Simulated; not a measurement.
# KCaPtC6N6: a trial structure relaxed, part 2 of 3

The task: take a trial cell of KCaPtC6N6 to zero force and stress.

DFT PBE, scalar-relativistic, plane waves, PAW.

### 4 Coarse relaxation

The input, input.yaml:

```yaml
crystal:
  lattice:
    - [0.0, 5.2835, 5.2835]
    - [5.2835, 0.0, 5.2835]
    - [5.2835, 5.2835, 0.0]
  atoms:
    - { symbol: K, position: [0.75, 0.75, 0.75] }
    - { symbol: Ca, position: [0.0, 0.0, 0.0] }
    - { symbol: Pt, position: [0.5, 0.5, 0.5], spin: 1.0 }
    - { symbol: C, position: [0.80070029, 0.19929971, 0.19929971] }
    - { symbol: C, position: [0.19929971, 0.19929971, 0.80070029] }
    - { symbol: C, position: [0.80070029, 0.19929971, 0.80070029] }
    - { symbol: C, position: [0.19929971, 0.80070029, 0.80070029] }
    - { symbol: C, position: [0.80070029, 0.80070029, 0.19929971] }
    - { symbol: C, position: [0.19929971, 0.80070029, 0.19929971] }
    - { symbol: "N", position: [0.68997823, 0.31002177, 0.31002177] }
    - { symbol: "N", position: [0.31002177, 0.31002177, 0.68997823] }
    - { symbol: "N", position: [0.68997823, 0.31002177, 0.68997823] }
    - { symbol: "N", position: [0.31002177, 0.68997823, 0.68997823] }
    - { symbol: "N", position: [0.68997823, 0.68997823, 0.31002177] }
    - { symbol: "N", position: [0.31002177, 0.68997823, 0.31002177] }
basis:
  ecutwfc: 420
kpoints:
  mp_grid: { grid: [4, 4, 4] }
hamiltonian:
  xc: pbe
scf:
  occupations: { method: gaussian, width: 0.1 }
  lower_state_search: "off"
output:
  forces: true
  stress: true
  eigenvalues: true
  populations: true
magnetization:
  spin_polarized: true
relax:
  adjacent_minimum: "off"
  f_tol: 0.04
  max_steps: 70
  cell: { stress_tol: 0.4 }
```

Run with:

```
$ dft run input.yaml --threads 1 --pin off --max-ram 2560MiB --backend cpu --events-out ev --progress --plain --runs-dir out
```

Output:

```text
Warning: RAYON_NUM_THREADS=1 ignored (pool sized by the plan → 1); use --threads N
Engine: dft, x86_64-unknown-linux-gnu
Pseudopotentials: kind: paw
Pseudopotential: K, paw, valence charge 9, recommended cutoff 420 eV (normal), K.paw
Pseudopotential: Ca, paw, valence charge 10, recommended cutoff 420 eV (normal), Ca.paw
Pseudopotential: Pt, paw, valence charge 18, recommended cutoff 420 eV (normal), Pt.paw
Pseudopotential: C, paw, valence charge 4, recommended cutoff 420 eV (normal), C.paw
Pseudopotential: N, paw, valence charge 5, recommended cutoff 420 eV (normal), N.paw
Functional definition: PBE
  parameter kappa = 0.804
  parameter beta = 0.06672455060314922
  exchange = pbe_x(kappa = kappa, mu = beta*pi^2/3)
  correlation = pbe_c(beta = beta)
Crystal: 15 atoms, lattice volume = 294.982 Å³
Basis set: ecut = 420 eV, 5769 PW (Γ), exchange–correlation on 100×100×100 points (8 copies of the dense FFT grid, shifted against one another)
Bands: 61, of which v1, the nominal top of the filled ones, is band 46 counted from 1 (45 counted from 0)
Symmetry: 24 space group operations
Space group: F-43m (ITA 216), of the structure as read, at distance tolerance 6.7e-5 Å
Magnetic group: BNS 216.74 (UNI 1576), of the structure as read, at distance tolerance 6.7e-5 Å
k-points: 8 of 64 (time reversal used)
Non-local potential: K, projectors of the file, l = 0: 3, l = 1: 2, l = 2: 2
Non-local potential: Ca, projectors of the file, l = 0: 3, l = 1: 2, l = 2: 2
Non-local potential: Pt, projectors of the file, l = 0: 3, l = 1: 2, l = 2: 2, l = 3: 1
Non-local potential: C, projectors of the file, l = 0: 2, l = 1: 2, l = 2: 1
Non-local potential: N, projectors of the file, l = 0: 2, l = 1: 2, l = 2: 1
PAW form: soft (Blöchl's): semilocal exchange-correlation on the pseudo side does not see the compensation charge
PAW one-centre angular grid: K, 110 points (default); XC on 64 Gauss nodes
PAW one-centre angular grid: Ca, 110 points (default); XC on 64 Gauss nodes
PAW one-centre angular grid: Pt, 590 points (default); XC on 64 Gauss nodes
PAW one-centre angular grid: C, 110 points (default); XC on 64 Gauss nodes
PAW one-centre angular grid: N, 110 points (default); XC on 64 Gauss nodes
Initial density: superposition of atomic densities (chi_scale 0.1, normalization cell, long waves kept (reshape's long-wave potential 0.14 eV rms))
Starting moments: Σ|m| = 1 μB on 1 of 15 sites
Initial wavefunctions: pseudopotential atomic-orbital guess
Functional: x = pbe(κ = 0.804, μ = 0.2195149727645171), c = pbe(β = 0.06672455060314922)
SCF iter   1: F=—  HF=-19730.664938 eV  |F-HF|=—  |Δ(HF+E_count)|=         —  Δρ=1.22e-1 (↑1.22e-1 ↓1.08e-1)  dr2=5.56e2  dr2_m=3.28e-1  M=0.605 μB ∫|m|=0.650 μB  β_m=0.30  ethr=3.10e-3  ⟨swp⟩=15.6  Hψ=6689  notcnv=0  defer=5
preconditioner: auto → none  [metal: Δε(μ)=0.044 eV  Ē_g=10.050 eV  σ=0.100 eV  W_gap=0.24  n_scr=58 (ndim 8)  ℏωp=16.9 eV  f_vac=0.167  D(μ)=5.62/eV (n_scr^D=26)  sad-step TF]
SCF iter   2: F=—  HF=-19686.353827 eV  |F-HF|=—  |Δ(HF+E_count)|=    4.43e1  Δρ=4.13e-2 (↑4.05e-2 ↓4.13e-2)  dr2=3.99e1  dr2_m=2.61e-1  M=0.108 μB ∫|m|=0.177 μB  β_m=0.30  ethr=3.10e-3  ⟨swp⟩=4.9  Hψ=3927  notcnv=0  defer=119
SCF iter   3: F=—  HF=-19679.554830 eV  |F-HF|=—  |Δ(HF+E_count)|=    6.80e0  Δρ=2.94e-2 (↑2.94e-2 ↓2.73e-2)  dr2=7.73e0  dr2_m=1.26e-1  M=0.989 μB ∫|m|=0.994 μB  β_m=1.00  ethr=3.10e-3  ⟨swp⟩=4.4  Hψ=2568  notcnv=0  defer=79
SCF iter   4: F=—  HF=-19677.963822 eV  |F-HF|=—  |Δ(HF+E_count)|=    1.59e0  Δρ=1.21e-2 (↑1.21e-2 ↓1.20e-2)  dr2=2.37e0  dr2_m=7.08e-3  M=0.841 μB ∫|m|=0.892 μB  β_m=0.30  ethr=3.10e-3  ⟨swp⟩=2.3  Hψ=1851  notcnv=0  defer=122
SCF iter   5: F=—  HF=-19677.474531 eV  |F-HF|=—  |Δ(HF+E_count)|=   4.89e-1  Δρ=4.26e-3 (↑4.06e-3 ↓4.26e-3)  dr2=8.14e-2  dr2_m=2.95e-3  M=0.992 μB ∫|m|=1.064 μB  β_m=1.00  ethr=2.60e-3  ⟨swp⟩=3.1  Hψ=1419  notcnv=0  defer=122
SCF iter   6: F=—  HF=-19677.496069 eV  |F-HF|=—  |Δ(HF+E_count)|=   2.15e-2  Δρ=1.05e-3 (↑1.05e-3 ↓8.37e-4)  dr2=1.46e-2  dr2_m=2.34e-4  M=1.000 μB ∫|m|=1.102 μB  β_m=1.00  ethr=8.94e-5  ⟨swp⟩=2.6  Hψ=2047  notcnv=0  defer=95
SCF iter   7: F=—  HF=-19677.498301 eV  |F-HF|=—  |Δ(HF+E_count)|=   2.23e-3  Δρ=4.59e-4 (↑4.59e-4 ↓4.38e-4)  dr2=2.85e-3  dr2_m=2.89e-5  M=1.000 μB ∫|m|=1.116 μB  β_m=0.30  ethr=1.60e-5  ⟨swp⟩=2.8  Hψ=1602  notcnv=0  defer=95
Mixer restart at iter 7: flushing history
spin-set hold released at iteration 7 (site moments contracting): the magnetisation degrees of freedom join the quasi-Newton model from the next iteration; the mixer history was flushed
SCF iter   8: F=—  HF=-19677.501082 eV  |F-HF|=—  |Δ(HF+E_count)|=   2.78e-3  Δρ=4.19e-4 (↑3.01e-4 ↓4.19e-4)  dr2=1.26e-3  dr2_m=2.50e-5  M=1.000 μB ∫|m|=1.119 μB  β_m=0.34  ethr=3.14e-6  ⟨swp⟩=2.4  Hψ=1471  notcnv=0  defer=93
SCF iter   9: F=—  HF=-19677.502241 eV  |F-HF|=—  |Δ(HF+E_count)|=   1.16e-3  Δρ=2.88e-4 (↑2.88e-4 ↓1.79e-4)  dr2=1.09e-3  dr2_m=1.99e-5  M=1.000 μB ∫|m|=1.123 μB  β_m=0.35  ethr=1.38e-6  ⟨swp⟩=2.0  Hψ=1324  notcnv=0  defer=93
SCF iter  10: F=—  HF=-19677.503073 eV  |F-HF|=—  |Δ(HF+E_count)|=   8.32e-4  Δρ=1.01e-4 (↑8.56e-5 ↓1.01e-4)  dr2=4.26e-5  dr2_m=1.11e-5  M=1.000 μB ∫|m|=1.128 μB  β_m=0.37  ethr=1.20e-6  ⟨swp⟩=2.3  Hψ=1310  notcnv=0  defer=93
SCF iter  11: F=—  HF=-19677.502989 eV  |F-HF|=—  |Δ(HF+E_count)|=   8.42e-5  Δρ=7.08e-5 (↑7.08e-5 ↓3.90e-5)  dr2=7.69e-6  dr2_m=6.22e-6  M=1.000 μB ∫|m|=1.131 μB  β_m=0.44  ethr=4.68e-8  ⟨swp⟩=2.0  Hψ=1651  notcnv=0  defer=93
SCF iter  12: F=—  HF=-19677.502994 eV  |F-HF|=—  |Δ(HF+E_count)|=   5.48e-6  Δρ=3.19e-5 (↑3.19e-5 ↓2.71e-5)  dr2=2.65e-7  dr2_m=2.24e-6  M=1.000 μB ∫|m|=1.133 μB  β_m=0.65  ethr=8.45e-9  ⟨swp⟩=2.0  Hψ=1543  notcnv=0  defer=93
SCF iter  13: F=—  HF=-19677.502996 eV  |F-HF|=—  |Δ(HF+E_count)|=   2.15e-6  Δρ=1.20e-5 (↑1.03e-5 ↓1.20e-5)  dr2=4.70e-8  dr2_m=3.28e-7  M=1.000 μB ∫|m|=1.135 μB  β_m=0.81  ethr=1.10e-10  ⟨swp⟩=16.1  Hψ=5977  notcnv=0
iter 14 did not close the SCF: its close was put off for a magnetic moment that had not settled (scf_convergence_deferred on its scf_iter line)
SCF iter  14: F=-19677.502997 eV  HF=-19677.502997 eV  |F-HF|=3.13e-9  |Δ(HF+E_count)|=   4.03e-7  Δρ=2.05e-6 (↑2.03e-6 ↓2.05e-6)  dr2=1.08e-8  dr2_m=8.53e-9  M=1.000 μB ∫|m|=1.136 μB  β_m=0.81  ethr=5.16e-11  ⟨swp⟩=4.1  Hψ=3123  notcnv=0
SCF iter  15: F=-19677.502997 eV  HF=-19677.502997 eV  |F-HF|=1.60e-10  |Δ(HF+E_count)|=   4.86e-9  Δρ=4.40e-7 (↑4.40e-7 ↓4.35e-7)  dr2=5.07e-10  dr2_m=4.04e-10  M=1.000 μB ∫|m|=1.136 μB  ethr=1.19e-11  ⟨swp⟩=1.4  Hψ=2598  notcnv=0
SCF 1 converged in 15 iterations: F = -19677.502997 eV  dr2 = 5.07e-10
relax step   1: F+E_penalty+E_count = -19677.50299687 eV  Δ(F+E_penalty+E_count) = +0.000e0 eV  max|allowed force component| = 4.151e0 eV/Å  Δτ_max = 0.0000 Å  P = +14.504 GPa  Ω = 294.982 Å³  (15 SCF iters, dr2 threshold 1.00e-7 eV, accepted)
[... from here on, the SCF cycles and remarks between the steps are left out ...]
relax step   2: F+E_penalty+E_count = -19681.64468916 eV  Δ(F+E_penalty+E_count) = -4.142e0 eV  max|allowed force component| = 4.475e-1 eV/Å  Δτ_max = 0.1282 Å  P = +5.166 GPa  Ω = 341.410 Å³  energy of the carried Pulay correction = -7.921e-2 eV  (10 SCF iters, dr2 threshold 1.50e-6 eV, accepted)
relax step   3: F+E_penalty+E_count = -19682.20924260 eV  Δ(F+E_penalty+E_count) = -5.646e-1 eV  max|allowed force component| = 3.340e-1 eV/Å  Δτ_max = 0.0412 Å  P = +1.095 GPa  Ω = 367.149 Å³  energy of the carried Pulay correction = -1.184e-1 eV  (10 SCF iters, dr2 threshold 1.50e-6 eV, accepted)
relax step   4: F+E_penalty+E_count = -19682.27195031 eV  Δ(F+E_penalty+E_count) = -6.271e-2 eV  max|allowed force component| = 8.140e-2 eV/Å  Δτ_max = 0.0274 Å  P = +0.173 GPa  Ω = 377.336 Å³  energy of the carried Pulay correction = -1.331e-1 eV  (9 SCF iters, dr2 threshold 1.50e-6 eV, accepted)
relax step   5: F+E_penalty+E_count = -19682.27189799 eV  Δ(F+E_penalty+E_count) = +5.232e-5 eV  max|allowed force component| = 1.446e-2 eV/Å  Δτ_max = 0.0059 Å  P = -0.004 GPa  Ω = 379.133 Å³  energy of the carried Pulay correction = -1.356e-1 eV  (8 SCF iters, dr2 threshold 4.14e-7 eV, accepted)
relax step   6: F+E_penalty+E_count = -19682.72673666 eV  Δ(F+E_penalty+E_count) = -4.548e-1 eV  max|allowed force component| = 4.087e-2 eV/Å  Δτ_max = 0.0000 Å  P = +1.397 GPa  Ω = 379.133 Å³  stress off target by 1.40e0 GPa  SCF on the basis re-selected at this cell (its energy is not comparable with the rows above)  (8 SCF iters)
relax step   7: F+E_penalty+E_count = -19682.77342584 eV  Δ(F+E_penalty+E_count) = -4.669e-2 eV  max|allowed force component| = 2.940e-2 eV/Å  Δτ_max = 0.0168 Å  P = +0.382 GPa  Ω = 391.003 Å³  energy of the carried Pulay correction = -1.932e-2 eV  (9 SCF iters, dr2 threshold 1.50e-6 eV, accepted)
relax step   8: F+E_penalty+E_count = -19682.79306907 eV  Δ(F+E_penalty+E_count) = -1.964e-2 eV  max|allowed force component| = 2.820e-2 eV/Å  Δτ_max = 0.0000 Å  P = +0.389 GPa  Ω = 391.003 Å³  stress off target by 3.89e-1 GPa  SCF on the basis re-selected at this cell (its energy is not comparable with the rows above)  (6 SCF iters)
basis re-selected at this cell: Δ(F+E_penalty+E_count) = -1.964e-2 eV, ΔP = +0.008 GPa vs the last step (what re-selecting the basis moved, of the pressure what is left beyond the Pulay correction that the steps carried, after the strain that the cell walked since its last selection, with what the two solves' SCF thresholds leave and, on support functions, any second-order correction that the steps lacked; it is no measure of the basis error at this ecutwfc). This SCF's stress stands 3.89e-1 GPa from its target on what of the cell is left free (relax.cell.stress_tol is 4.00e-1 GPa) and its largest allowed force component is 2.82e-2 eV/Å (relax.f_tol is 4.00e-2 eV/Å): within both
SCF converged after 6 iterations
Magnetization: 1.0000 μB (46.0000 up, 45.0000 down)
Absolute magnetization: 1.1409 μB (∫|ρ↑−ρ↓|, with the PAW one-centre terms)
Spin contamination: 0.0028 ħ² per cell (⟨S²⟩ above its minimum at these occupations)
Per-site moments (μB) at R_I (Å): [(2.5930606114504877e-5, 1.698933321928549), (0.003735206535193573, 1.0537356735288548), (0.546965605380457, 0.8580780723913438), (0.0025907193021718366, 0.48227759610514676), (0.002590719302171826, 0.48227759610514676), (0.0025907193021718314, 0.482277596105148), (0.0025907193021718284, 0.482277596105148), (0.002590719302171832, 0.482277596105148), (0.002590719302171804, 0.48227759610514676), (0.031835897558013235, 0.48227759610514676), (0.03183589755801317, 0.48227759610514676), (0.03183589755801343, 0.482277596105148), (0.03183589755801341, 0.482277596105148), (0.03183589755801343, 0.482277596105148), (0.031835897558013186, 0.48227759610514676)]
Free energy (F): -19682.793069 eV
Harris-Foulkes:  -19682.793069 eV  (|F-HF|=4.36e-9)
Internal energy: -19682.738755 eV  (E = F + TS)
E sigma→0 (E₀):  -19682.765912 eV
Entropy (-TS):   -0.054314 eV (-3.621 meV/atom)
Fermi energy:    1.980081 eV
--- Per-component energies (eV) ---
  E_band       = -1273.107815
  E_kinetic    = 2440.949238
  E_local      = -10909.031733  (includes V_loc(G=0)·N_el)
  E_nonlocal   = 730.093331
  E_hartree    = 4210.512187
  E_xc         = -1160.920882
  E_vxc        = -1422.815402  (∫ρ·V_xc dr)
  E_paw        = -12451.500233  (= ΣΔE_a)
  E_vpaw       = -533.323535  (= ΣTr[D̂ρ^β])
  E_aug_tail   = 0.000877  (compensation charges beyond the density's cutoff)
  E_ewald      = -2542.841540
  E_smearing   = -0.054314  (= −TS)
  E_closure    = -0.000000  (closes the sum)
  Σ components = -19682.793069   (vs F -19682.793069, Δ=0.00e0)
--- Forces (eV/Å), atoms counted from 1 ---
  atom   1  K      0.00000000    -0.00000000    -0.00000000
  atom   2  Ca     0.00000000     0.00000000     0.00000000
  atom   3  Pt     0.00000000    -0.00000000    -0.00000000
  atom   4  C     -0.01513676     0.00000000     0.00000000
  atom   5  C      0.00000000     0.00000000    -0.01513676
  atom   6  C     -0.00000000     0.01513676     0.00000000
  atom   7  C      0.01513676    -0.00000000    -0.00000000
  atom   8  C     -0.00000000    -0.00000000     0.01513676
  atom   9  C      0.00000000    -0.01513676    -0.00000000
  atom  10  N      0.02819828    -0.00000000    -0.00000000
  atom  11  N      0.00000000     0.00000000     0.02819828
  atom  12  N     -0.00000000    -0.02819828    -0.00000000
  atom  13  N     -0.02819828     0.00000000     0.00000000
  atom  14  N     -0.00000000    -0.00000000    -0.02819828
  atom  15  N      0.00000000     0.02819828     0.00000000
  max |Σ_I F_I| component: 6.94e-18 eV/Å
--- Stress (GPa, compression-positive) ---
        0.389369      -0.000000      -0.000000
       -0.000000       0.389369      -0.000000
       -0.000000      -0.000000       0.389369
  P = ⅓ Tr σ = 0.3894 GPa (3.894 kbar)
--- Band table (eV; the first three rows and the last of 16) ---
  k-point 0 ↑: bands = ["-99.2240", "-53.4482", "-53.4482", "-53.4482", "-38.5256", "-30.6335", "-19.5784", "-19.5784", "-19.5784", "-17.3085", "-17.0716", "-17.0716", "-17.0612", "-17.0612", "-17.0612", "-14.0734", "-14.0734", "-14.0734", "-8.8027", "-8.2118", "-8.2118", "-6.4779", "-6.4779", "-6.4779", "-4.8367", "-4.8367", "-4.8367", "-3.7254", "-3.2140", "-3.2140", "-3.2140", "-3.0903", "-3.0903", "-3.0903", "-2.7795", "-2.7795", "-2.6974", "-2.6974", "-2.6974", "-2.2939", "-2.2939", "-2.2939", "-1.8088", "-1.8088", "-1.8088", "1.9776", "1.9776", "3.7994", "3.7994", "3.7994", "3.9172", "4.5830", "4.5830", "4.5830", "5.4018", "5.4018", "5.4018", "6.3241", "6.3856", "6.3856", "6.3856"]
[... 3 lines left out ...]
--- Relaxed structure (6 steps of the walk, 6 accepted, 2 SCFs on fresh bases) ---
  F+E_penalty+E_count = -19682.79306907 eV   max|allowed force component| = 2.820e-2 eV/Å   (the final SCF, on the basis selected at the relaxed cell)
  cell:  # Å, volume = 391.0032 Å³
    - [-8.534748155100114e-34, 5.803857798849325, 5.803857798849325]
    - [5.803857798849325, 9.057023788471912e-33, 5.803857798849325]
    - [5.803857798849325, 5.803857798849325, 5.706816676843062e-33]
  atoms:
    - { symbol: K, position: [0.75, 0.75, 0.75] }
    - { symbol: Ca, position: [-2.024692237189398e-19, 1.5869209426619184e-19, -1.6416423544781406e-20] }
    - { symbol: Pt, position: [0.5, 0.5, 0.5] }
    - { symbol: C, position: [0.7799299352050997, 0.22007006479490032, 0.22007006479490032] }
    - { symbol: C, position: [0.22007006479490032, 0.22007006479490032, 0.7799299352050997] }
    - { symbol: C, position: [0.7799299352050998, 0.2200700647949002, 0.7799299352050997] }
    - { symbol: C, position: [0.2200700647949002, 0.7799299352050998, 0.7799299352050997] }
    - { symbol: C, position: [0.7799299352050998, 0.7799299352050998, 0.2200700647949002] }
    - { symbol: C, position: [0.22007006479490032, 0.7799299352050997, 0.22007006479490032] }
    - { symbol: N, position: [0.6792074632510532, 0.32079253674894675, 0.3207925367489468] }
    - { symbol: N, position: [0.32079253674894675, 0.32079253674894675, 0.6792074632510532] }
    - { symbol: N, position: [0.6792074632510532, 0.3207925367489468, 0.6792074632510532] }
    - { symbol: N, position: [0.3207925367489468, 0.6792074632510532, 0.6792074632510532] }
    - { symbol: N, position: [0.6792074632510532, 0.6792074632510532, 0.3207925367489468] }
    - { symbol: N, position: [0.32079253674894675, 0.6792074632510532, 0.3207925367489468] }
--- Löwdin populations: 15 sites ---
  site symbol       q [e]    m [muB]
     0      K      8.1272    -0.0004
     1     Ca      8.4318     0.0062
     2     Pt     16.7677     0.5348
     3      C      4.2274    -0.0103
     4      C      4.2274    -0.0103
     5      C      4.2274    -0.0103
     6      C      4.2274    -0.0103
     7      C      4.2274    -0.0103
     8      C      4.2274    -0.0103
     9      N      5.2416     0.0795
    10      N      5.2416     0.0795
    11      N      5.2416     0.0795
    12      N      5.2416     0.0795
    13      N      5.2416     0.0795
    14      N      5.2416     0.0795
  spilling = 0.009449 (of n_electrons = 91.000000)
```

Run time: 2.6 min. Hardware: 1 thread of Intel Xeon Platinum 8559C (Emerald Rapids), shared host; peak memory 0.85 GiB.

Step by step:

```
step  energy from step 1 (eV/cell)  largest force component (eV/Å)  pressure (GPa)  volume (Å³)
   1                        0.0000                          4.1513           14.50       294.98
   2                       -4.1417                          0.4475            5.17       341.41
   3                       -4.7062                          0.3340            1.10       367.15
   4                       -4.7690                          0.0814            0.17       377.34
   5                       -4.7689                          0.0145            0.00       379.13
   6                       -5.2237                          0.0409            1.40       379.13
   7                       -5.2704                          0.0294            0.38       391.00
   8                       -5.2901                          0.0282            0.39       391.00
```

Step 1 is the start. Steps 6, 8 each repeat the geometry before them on a plane-wave basis chosen anew, so the energy can jump there without any move.

|  | before | after | change |
| --- | --- | --- | --- |
| a (Å) | 7.472 | 8.208 | +9.8 % |
| b (Å) | 7.472 | 8.208 | +9.8 % |
| c (Å) | 7.472 | 8.208 | +9.8 % |
| volume (Å³/atom) | 19.67 | 26.07 | +32.6 % |
| shortest distance (Å) | 1.170 | 1.169 | -0.1 % |
| space group (0.01 Å) | F-43m | F-43m | same |

The run keeps the 24 symmetry operations of the start, so it could not have lowered the symmetry.

By site:

| atom | moment in the atom's sphere (μB) | Löwdin electrons |
| --- | --- | --- |
| K1 | 0.00 | 8.13 |
| Ca2 | 0.00 | 8.43 |
| Pt3 | 0.55 | 16.77 |
| C4 | 0.00 | 4.23 |
| C5 | 0.00 | 4.23 |
| C6 | 0.00 | 4.23 |
| C7 | 0.00 | 4.23 |
| C8 | 0.00 | 4.23 |
| C9 | 0.00 | 4.23 |
| N10 | 0.03 | 5.24 |
| N11 | 0.03 | 5.24 |
| N12 | 0.03 | 5.24 |
| N13 | 0.03 | 5.24 |
| N14 | 0.03 | 5.24 |
| N15 | 0.03 | 5.24 |

The Löwdin counts miss 0.86 of the 91 electrons, which the atomic orbitals do not span, so they are no charges.

(Continued in part 3 of 3.)
